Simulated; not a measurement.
# Ra⁴⁺ in [Hg] 6p3 6d1: an all-electron calculation

Wanted: eigenvalues, radial structure and energy terms of the radium ion Ra4+.

Program: a radial shooting solver on a logarithmic mesh, Libxc functionals. Level of theory: scalar-relativistic Kohn-Sham, LDA (Slater exchange, Perdew-Wang correlation), spin-polarised, spherical densities, finite nucleus; open shells are filled with parallel spins first. These are calculated values, not measurements, unless marked.

### Step 1. The system

| Item | Value |
| --- | --- |
| element | radium (Z = 88) |
| charge | +4 |
| electrons | 84 |
| configuration | [Hg] 6p3 6d1 |
| nuclear rms radius | 5.7211 fm |

The outer shells:

Ra⁴⁺
```
[Hg] core
6p [↑ ][↑ ][↑ ]
6d [↑ ][  ][  ][  ][  ]
```

In the logs a row gives level, spin channel, occupation and eigenvalue; Etot, Ekin, Encl (electron-nucleus), Eh (Hartree) and Exc are energies, all in hartree; err is the last residual, it the number of iterations.

### Step 2. The calculation

Settings of this run:

```text
Z 88
configuration [Hg] 6p3 6d1
relativity scalar-relativistic
functional lda,pw
spin polarised
nucleus finite rms 5.7211 fm
c 137.035999084
```

The log of the run:

```text
1s      1   1.0000       -3824.97242404
2s      1   1.0000        -704.30414604
2p      1   3.0000        -594.26953532
3s      1   1.0000        -175.82420032
3p      1   3.0000        -144.89661809
3d      1   5.0000        -116.07783268
4s      1   1.0000         -44.22433093
4p      1   3.0000         -34.09655040
4d      1   5.0000         -23.24848103
4f      1   7.0000         -11.51515058
5s      1   1.0000         -10.38271200
5p      1   3.0000          -7.34179686
5d      1   5.0000          -4.01281955
6s      1   1.0000          -2.69384537
6p      1   3.0000          -1.94620406
6d      1   1.0000          -1.16110481
1s      2   1.0000       -3824.96804519
2s      2   1.0000        -704.30100343
2p      2   3.0000        -594.26554878
3s      2   1.0000        -175.82097557
3p      2   3.0000        -144.89312384
3d      2   5.0000        -116.07435520
4s      2   1.0000         -44.21924238
4p      2   3.0000         -34.09112750
4d      2   5.0000         -23.24253641
4f      2   7.0000         -11.50888002
5s      2   1.0000         -10.36896731
5p      2   3.0000          -7.32645607
5d      2   5.0000          -3.98758010
6s      2   1.0000          -2.60420247
6p      2   0.0000          -1.84177505
6d      2   0.0000          -1.06849659
Etot -24946.062187678064
Ekin 28800.203658067607
Encl -62598.98994636908
Eh 9274.943198690185
Exc -422.2190980667722
err 1.1225859457344929e-08
it 14
```

### Step 3. Orbitals and density

Sizes of the orbitals, from the radial functions (bohr):

```
  level  occupation  energy (eV)      <r>  outermost maximum (interpolated)  90 % within  nodes
  1s up           1      -104083  0.01457                           0.00879       0.0269      0
1s down           1      -104083  0.01457                           0.00879       0.0269      0
  2s up           1     -19165.1  0.06124                            0.0517       0.0955      1
2s down           1     -19165.0  0.06124                            0.0517       0.0955      1
  2p up           3     -16170.9  0.05641                            0.0436       0.0922      0
2p down           3     -16170.8  0.05641                            0.0436       0.0922      0
  3s up           1      -4784.4   0.1580                             0.146        0.232      2
3s down           1      -4784.3   0.1580                             0.146        0.232      2
  3p up           3      -3942.8   0.1612                             0.148        0.241      1
3p down           3      -3942.7   0.1612                             0.148        0.241      1
  3d up           5      -3158.6   0.1463                             0.120        0.226      0
3d down           5      -3158.5   0.1463                             0.120        0.226      0
  4s up           1      -1203.4   0.3442                             0.326        0.492      3
4s down           1      -1203.3   0.3442                             0.326        0.492      3
  4p up           3      -927.81   0.3690                             0.346        0.533      2
4p down           3      -927.67   0.3689                             0.346        0.533      2
  4d up           5      -632.62   0.3844                             0.350        0.570      1
4d down           5      -632.46   0.3844                             0.350        0.570      1
  4f up           7      -313.34   0.3876                             0.308        0.605      0
4f down           7      -313.17   0.3876                             0.308        0.605      0
  5s up           1      -282.53   0.7309                             0.688         1.03      4
5s down           1      -282.15   0.7307                             0.688         1.03      4
  5p up           3      -199.78   0.8245                             0.764         1.18      3
5p down           3      -199.36   0.8236                             0.764         1.18      3
  5d up           5      -109.19   0.9916                             0.880         1.45      2
5d down           5      -108.51   0.9860                             0.880         1.44      2
  6s up           1      -73.303    1.615                              1.50         2.28      5
6s down           1      -70.864    1.602                              1.48         2.26      5
  6p up           3      -52.959    1.917                              1.76         2.72      4
6p down           0      -50.117    1.916                              1.75         2.73      4
  6d up           1      -31.595    2.545                              2.32         3.64      3
6d down           0      -29.075    2.621                              2.35         3.78      3
```

The radial density on a logarithmic grid:

```
r (bohr)  4πr²ρ (e/bohr)
0.000571           7.938
0.000900           15.14
 0.00142           27.84
 0.00224           48.42
 0.00354           77.31
 0.00558           108.2
 0.00887           125.2
  0.0140           116.6
  0.0221           114.4
  0.0349           156.0
  0.0550           161.4
  0.0868           136.5
   0.137           159.1
   0.216           96.87
   0.341           111.1
   0.538           45.32
   0.855           28.55
    1.35           9.861
    2.13           3.371
    3.36          0.4319
```

Radial Coulomb (F) and exchange (G) integrals, eV:

```
integral  shells   value
      F0  6d, 6d   9.609
      F2  6d, 6d   5.272
      F4  6d, 6d   3.612
      F0  6d, 6p  10.749
      F2  6d, 6p   5.406
      G1  6d, 6p   5.893
      G3  6d, 6p   3.781
      F0  6d, 6s  11.218
      G2  6d, 6s   3.089
      F0  6d, 5d  12.056
```

X-ray form factor f at sin θ/λ (1/Å): 0.05: 83.13, 0.15: 77.36, 0.25: 69.60, 0.4: 59.00, 0.6: 47.86, 1: 33.35, 1.5: 22.50.

### Step 4. What came out

```
                        quantity                   value
                    total energy     -24946.0622 hartree
exchange-correlation share of it                  1.69 %
                            −T/E                  1.1545
          highest occupied level       6d up, -31.595 eV
    most extended occupied level  6d up, <r> = 2.55 bohr
 radius at density 0.001 e/bohr³               3.81 bohr
    maxima of the radial density                       4
```

The radial density shows 4 maxima for 6 occupied principal shells; where shells overlap, one shows as a shoulder or not at all. −T/E is 1.154: with relativity the kinetic term as defined here no longer equals −E. This is not the tabulated ground configuration, so its levels and sizes aren't those of the ground state, and no measured value stands beside it.

Timing: the run behind this took 0.37 s of wall time on one thread (processor not recorded).
